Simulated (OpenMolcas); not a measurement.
**A workflow on Si**

Wanted: a series of 9 runs (ROHF/def2-SVP, CASSCF(4,4)/def2-SVP, CASPT2(4,4)/def2-SVP, CASPT2[IPEA 0](4,4)/def2-SVP, SC-NEVPT2(4,4)/def2-SVP, PC-NEVPT2(4,4)/def2-SVP, MC-PDFT[tPBE](4,4)/def2-SVP, MC-PDFT[ftPBE](4,4)/def2-SVP, and more) of Si. 

The results are computed with OpenMolcas 26.06.

72 further runs of the same task are left out: 72 set aside as unsound or not needed.

### Step 1. The energy at ROHF/def2-SVP (run 1)

Contents of struct.xyz:

```xyz
1

Si     0.000000     0.000000     0.000000
```

Contents of step1.input:

```
* Si Hartree-Fock

&gateway
 baslib = $CurrDir
 coord = struct.xyz
 basis = def2-SVP
 group = NoSym

&seward

&scf
 uhf
 spin = 3
 prorbitals = 1 1

&rasscf
 fileorb = $Project.UnaOrb
 spin = 3
 nactel = 2 0 0
 inactive = 6
 ras2 = 2
 outorbitals = Canonical
 orblisting = Few
```

The basis set def2-SVP is read from a file made from the Basis Set Exchange's data (not shown).

Started as:

```console
export MOLCAS_MEM=1860
pymolcas step1.input > step1.log
```

The program printed:

```text
--- Start Module: gateway ---
[...]
--- Stop Module: gateway /rc=_RC_ALL_IS_WELL_ ---
[...]
      Basis functions           18
[...]
--- Start Module: scf ---
[...]
       Convergence after  19 Iterations
[...]
::    Total SCF energy                               -288.7531284762
[...]
      Total spin, S                                     1.0029663277
[...]
--- Stop Module: scf /rc=_RC_ALL_IS_WELL_ ---
[...]
--- Start Module: rasscf ---
[...]
      Number of active orbitals                  2
[...]
      Spin quantum number                      1.0
[...]
      Active orbitals                            2
[...]
      Number of CSFs                             1
[...]
      Number of root(s) required                 1
[...]
      Convergence after  7 iterations
[...]
      printout of CI-coefficients larger than  0.05 for root  1
      energy=    -288.749819
      conf/sym  11     Coeff  Weight
             1  uu   1.00000 1.00000
      Natural orbitals and occupation numbers for root  1
      sym 1:   1.000000   1.000000
      ************************************************************************************************************************
      *                                                    Final results                                                     *
[...]
::    RASSCF root number  1 Total energy:   -288.74981915
[...]
      Total electronic charge=   14.000000
      Total            charge=   -0.000000
[...]
      Dipole Moment (debye):
      Origin of the operator (angstrom)=    0.0000    0.0000    0.0000
                   X=  4.3230E-16               Y=  7.4237E-16               Z=  4.7805E-16           Total=  9.8312E-16
      Quadrupole Moment (debye*angstrom):
[...]
--- Stop Module: rasscf /rc=_RC_ALL_IS_WELL_ ---
[...]
```

It took 4.5 s on 1 thread of AMD EPYC 7R43 (Zen 3), shared host; peak memory 0.37 GiB.

### Step 2. The Si atom: the energy at CASSCF(4,4)/def2-SVP (run 2)

struct.xyz is that of step 1.

Contents of step2.input:

```
&GATEWAY
  BasLib=$CurrDir
  Coord=struct.xyz
  Basis=def2-SVP
  Group=NoSym

&SEWARD

&RASSCF
  FileOrb=$CurrDir/step1.RasOrb
  Spin=3
  Nactel=4 0 0
  Inactive=5
  Ras2=4
  OrbListing=Few
  OrbAppear=Compact
```

The basis set def2-SVP is read from a file made from the Basis Set Exchange's data (not shown).

Run the same way, it converges to -288.76293 Eh (log not shown).

Run 3 isn't shown in full; the table further down has it.

### Step 3. The Si atom: the energy at CASPT2[IPEA 0](4,4)/def2-SVP (run 4)

struct.xyz is that of step 2.

Contents of step4.inp:

```
&gateway
  baslib=$CurrDir
  coord=struct.xyz
  basis=def2-SVP
  group=NoSym

&seward

&rasscf
  fileorb=$CurrDir/step2.RasOrb
  spin=3
  nactel=4 0 0
  inactive=5
  ras2=4
  orblisting=Few
  orbappear=Compact

&caspt2
  ipea=0
  imaginary=0.1
  frozen=5
```

The basis set def2-SVP is read from a file made from the Basis Set Exchange's data (not shown).

Run the same way, it converges to -288.80630 Eh (log not shown).

Runs 5 to 8 aren't shown in full; the table further down has their settings and results.

### Step 4. The Si atom: a single-point energy at MRCI(4,4)/def2-SVP (run 9)

struct.xyz is that of step 3.

Contents of step9.inp:

```
&GATEWAY
  BasLib=$CurrDir
  Coord=struct.xyz
  Basis=def2-SVP
  Group=NoSym

&SEWARD

&RASSCF
  FileOrb=$CurrDir/step2.RasOrb
  Spin=3
  Nactel=4 0 0
  Inactive=5
  Ras2=4
  OrbListing=Few
  OrbAppear=Compact

&MOTRA
  LumOrb
  Frozen=5

&GUGA
  Electrons=4
  Spin=3
  Inactive=0
  Active=4
  CIAll=1

&MRCI
  SDCI
```

The basis set def2-SVP is read from a file made from the Basis Set Exchange's data (not shown).

Run the same way, it converges to -288.81516 Eh (log not shown).

### Step 5. The series

| run | level | active rule | inactive | energy (Eh) | dipole moment (D) of the reference | wall time |
| --- | --- | --- | --- | --- | --- | --- |
| 1 | ROHF/def2-SVP | – | – | -288.749819 | 0.00 | 4.5 s |
| 2 | CASSCF(4,4)/def2-SVP | full valence | 5 | -288.762931 | 0.00 | 3.3 s |
| 3 | CASPT2(4,4)/def2-SVP | full valence | 5 | -288.799603 | 0.00 | 3.3 s |
| 4 | CASPT2[IPEA 0](4,4)/def2-SVP | full valence | 5 | -288.806299 | 0.00 | 3 s |
| 5 | SC-NEVPT2(4,4)/def2-SVP | full valence | 5 | -288.802254 | 0.00 | 3 s |
| 6 | PC-NEVPT2(4,4)/def2-SVP | full valence | 5 | -288.802372 | 0.00 | 3.3 s |
| 7 | MC-PDFT[tPBE](4,4)/def2-SVP | full valence | 5 | -289.118385 | 0.00 | 3.3 s |
| 8 | MC-PDFT[ftPBE](4,4)/def2-SVP | full valence | 5 | -289.183402 | 0.00 | 3.3 s |
| 9 | MRCI(4,4)/def2-SVP | full valence | 5 | -288.815157 | 0.00 | 3.3 s |

### Step 6. Outcome

| quantity | value |
| --- | --- |
| Si atom, run 9: total energy | -288.81516 Eh |
| Si atom, run 9: dipole moment (CASSCF density) | 0.00 D |

Below the ROHF energy at the same shape and in the same basis (def2-SVP): CASSCF(4,4) -13.1 mEh; CASPT2(4,4) -49.8 mEh; CASPT2[IPEA 0](4,4) -56.5 mEh; SC-NEVPT2(4,4) -52.4 mEh; PC-NEVPT2(4,4) -52.6 mEh; MRCI(4,4) -65.3 mEh. Active-space methods hold only the correlation inside their space unless a perturbation or CI step follows. All runs together took 30 s, the longest 4.5 s.
